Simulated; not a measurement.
# No³⁺ in [Xe] 4f14 5d10 5f13.25 6s1.75 6p6: an all-electron calculation

Wanted: eigenvalues, radial structure and energy terms of the nobelium ion No3+.

The numbers are computed with a radial shooting solver on a logarithmic mesh, Libxc functionals (scalar-relativistic Kohn-Sham, PBE, spin-polarised, spherical densities, point nucleus; open shells are filled with parallel spins first), except any that are marked as measured or tabulated.

## 1. Starting point

| Item | Value |
| --- | --- |
| element | nobelium (Z = 102) |
| charge | +3 |
| electrons | 99 |
| configuration | [Xe] 4f14 5d10 5f13.25 6s1.75 6p6 |

In the logs a row gives level, spin channel, occupation and eigenvalue; Etot, Ekin, Encl (electron-nucleus), Eh (Hartree) and Exc are energies, all in hartree; err is the last residual, it the number of iterations.

## 2. The run

Input:

```text
Z 102
configuration [Xe] 4f14 5d10 5f13.25 6s1.75 6p6 7s0 6d0 7p0 6f0
relativity scalar-relativistic
functional pbe,pbe
spin polarised
nucleus point
c 137.035999084
```

Launch:

```
python run_ks.py task.json out
```

This one command runs every case of the session in turn.

The program printed:

```text
1s      1   1.0000       -5531.03067764
2s      1   1.0000       -1078.46670374
2p      1   3.0000        -855.70541145
3s      1   1.0000        -281.63449916
3p      1   3.0000        -221.30852091
3d      1   5.0000        -177.81541850
4s      1   1.0000         -76.61727461
4p      1   3.0000         -57.03987273
4d      1   5.0000         -40.46234531
4f      1   7.0000         -23.91511977
5s      1   1.0000         -18.58631200
5p      1   3.0000         -12.28363677
5d      1   5.0000          -6.55398514
5f      1   7.0000          -1.35218714
6s      1   1.0000          -3.47898965
6p      1   3.0000          -2.01454298
7s      1   0.0000          -0.92927173
6d      1   0.0000          -0.87229972
7p      1   0.0000          -0.63981415
6f      1   0.0000          -0.32866471
1s      2   1.0000       -5531.02971390
2s      2   1.0000       -1078.46600196
2p      2   3.0000        -855.70472726
3s      2   1.0000        -281.62963391
3p      2   3.0000        -221.30330158
3d      2   5.0000        -177.81116776
4s      2   1.0000         -76.61371888
4p      2   3.0000         -57.03674948
4d      2   5.0000         -40.45882654
4f      2   7.0000         -23.91004671
5s      2   1.0000         -18.57238463
5p      2   3.0000         -12.26624040
5d      2   5.0000          -6.53347197
5f      2   6.2500          -1.33044407
6s      2   0.7500          -3.45699884
6p      2   3.0000          -1.99884540
7s      2   0.0000          -0.92608286
6d      2   0.0000          -0.86597909
7p      2   0.0000          -0.63781530
6f      2   0.0000          -0.32820406
Etot -36590.18522398374
Ekin 45544.03198149124
Encl -94860.36636215636
Eh 13297.409987659865
Exc -571.260830978478
err 7.274589075521792e-09
it 16
```

Run time: 0.42 s. Hardware: 1 thread of Arm Neoverse V2, shared host; peak memory 0.23 GiB.

Residual by iteration: 2.9e+01, 1.4e+01, 1.9e+00, 1.9e+00, 4.2e-01, 8.2e-02, 4.1e-03, 6.7e-03, 6.5e-04, 4.8e-04, 1.9e-04, 9.5e-06, 9.7e-08, 2.8e-08, 7.3e-09, 7.3e-09.

## 3. Shells

From the orbitals of this run (lengths in bohr):

| level | occupation | energy (eV) | <r> | outermost maximum (interpolated) | 90 % within | nodes |
| --- | --- | --- | --- | --- | --- | --- |
| 1s up | 1 | -150507 | 0.01157 | 0.00660 | 0.0217 | 0 |
| 1s down | 1 | -150507 | 0.01157 | 0.00660 | 0.0217 | 0 |
| 2s up | 1 | -29347 | 0.04856 | 0.0407 | 0.0763 | 1 |
| 2s down | 1 | -29347 | 0.04856 | 0.0407 | 0.0763 | 1 |
| 2p up | 3 | -23285 | 0.04692 | 0.0361 | 0.0770 | 0 |
| 2p down | 3 | -23285 | 0.04692 | 0.0361 | 0.0770 | 0 |
| 3s up | 1 | -7663.7 | 0.1258 | 0.116 | 0.185 | 2 |
| 3s down | 1 | -7663.5 | 0.1258 | 0.116 | 0.185 | 2 |
| 3p up | 3 | -6022.1 | 0.1329 | 0.122 | 0.199 | 1 |
| 3p down | 3 | -6022.0 | 0.1329 | 0.122 | 0.199 | 1 |
| 3d up | 5 | -4838.6 | 0.1216 | 0.100 | 0.188 | 0 |
| 3d down | 5 | -4838.5 | 0.1216 | 0.100 | 0.188 | 0 |
| 4s up | 1 | -2084.9 | 0.2698 | 0.258 | 0.385 | 3 |
| 4s down | 1 | -2084.8 | 0.2698 | 0.258 | 0.385 | 3 |
| 4p up | 3 | -1552.1 | 0.2959 | 0.282 | 0.426 | 2 |
| 4p down | 3 | -1552.0 | 0.2959 | 0.282 | 0.426 | 2 |
| 4d up | 5 | -1101.0 | 0.3057 | 0.284 | 0.450 | 1 |
| 4d down | 5 | -1100.9 | 0.3056 | 0.284 | 0.450 | 1 |
| 4f up | 7 | -650.76 | 0.2945 | 0.242 | 0.451 | 0 |
| 4f down | 7 | -650.63 | 0.2945 | 0.242 | 0.451 | 0 |
| 5s up | 1 | -505.76 | 0.5447 | 0.523 | 0.767 | 4 |
| 5s down | 1 | -505.38 | 0.5445 | 0.523 | 0.767 | 4 |
| 5p up | 3 | -334.25 | 0.6211 | 0.588 | 0.881 | 3 |
| 5p down | 3 | -333.78 | 0.6209 | 0.588 | 0.881 | 3 |
| 5d up | 5 | -178.34 | 0.7152 | 0.654 | 1.04 | 2 |
| 5d down | 5 | -177.78 | 0.7149 | 0.654 | 1.04 | 2 |
| 6s up | 1 | -94.668 | 1.190 | 1.09 | 1.69 | 5 |
| 6s down | 0.75 | -94.070 | 1.192 | 1.09 | 1.69 | 5 |
| 6p up | 3 | -54.819 | 1.504 | 1.33 | 2.17 | 4 |
| 6p down | 3 | -54.391 | 1.509 | 1.34 | 2.18 | 4 |
| 5f up | 7 | -36.795 | 1.008 | 0.781 | 1.60 | 1 |
| 5f down | 6.25 | -36.203 | 1.010 | 0.781 | 1.60 | 1 |
| 7s up | 0 | -25.287 | 2.842 | 2.61 | 4.01 | 6 |
| 7s down | 0 | -25.200 | 2.849 | 2.61 | 4.02 | 6 |
| 6d up | 0 | -23.736 | 2.265 | 1.89 | 3.38 | 3 |
| 6d down | 0 | -23.564 | 2.278 | 1.90 | 3.40 | 3 |

The radial density on a logarithmic grid:

| r (bohr) | 4πr²ρ (e/bohr) |
| --- | --- |
| 0.000572 | 20.67 |
| 0.000916 | 36.04 |
| 0.00146 | 59.65 |
| 0.00232 | 92.24 |
| 0.00372 | 128.8 |
| 0.00591 | 152.0 |
| 0.00940 | 146.0 |
| 0.0151 | 132.0 |
| 0.0240 | 169.5 |
| 0.0381 | 206.4 |
| 0.0611 | 164.7 |
| 0.0972 | 201.6 |
| 0.155 | 143.3 |
| 0.248 | 153.2 |
| 0.394 | 70.95 |
| 0.627 | 54.38 |
| 1.00 | 26.23 |
| 1.60 | 9.102 |
| 2.54 | 0.9484 |

Electron localisation function: r (bohr), ELF and a bar.

```
 0.000491  1.00 ##############################
 0.000781  1.00 ##############################
  0.00125  1.00 ##############################
  0.00199  1.00 ##############################
  0.00317  1.00 ##############################
  0.00508  0.98 #############################
  0.00807  0.87 ##########################
   0.0128  0.44 #############
   0.0206  0.43 #############
   0.0327  0.74 ######################
   0.0521  0.48 ###############
   0.0835  0.53 ################
    0.133  0.58 #################
    0.211  0.50 ###############
    0.339  0.57 #################
    0.538  0.52 ################
    0.856  0.51 ###############
     1.37  0.51 ###############
     2.18  0.27 ########
     3.47  0.00
```

Radial Coulomb (F) and exchange (G) integrals, eV:

| integral | shells | value |
| --- | --- | --- |
| F0 | 5f, 5f | 24.607 |
| F2 | 5f, 5f | 12.197 |
| F4 | 5f, 5f | 7.970 |
| F6 | 5f, 5f | 5.857 |
| F0 | 5f, 6p | 18.689 |
| F2 | 5f, 6p | 7.960 |
| G2 | 5f, 6p | 4.893 |
| G4 | 5f, 6p | 3.651 |
| F0 | 5f, 6s | 21.986 |
| G3 | 5f, 6s | 6.614 |

X-ray form factor f at sin θ/λ (1/Å): 0.05: 98.14, 0.15: 92.03, 0.25: 82.76, 0.4: 69.15, 0.6: 55.85, 1: 40.02, 1.5: 28.76.

## 4. Results

```
                        quantity                     value
                    total energy       -36590.1852 hartree
exchange-correlation share of it                    1.56 %
                            −T/E                    1.2447
          highest occupied level       5f down, -36.203 eV
    most extended occupied level  6p down, <r> = 1.51 bohr
 radius at density 0.001 e/bohr³                 3.25 bohr
    maxima of the radial density                         5
```

**Reading.** The radial density shows 5 maxima for 6 occupied principal shells; where shells overlap, one shows as a shoulder or not at all. Relativity lifts −T/E to 1.245. This is not the tabulated ground configuration, so its levels and sizes aren't those of the ground state, and no measured value stands beside it.
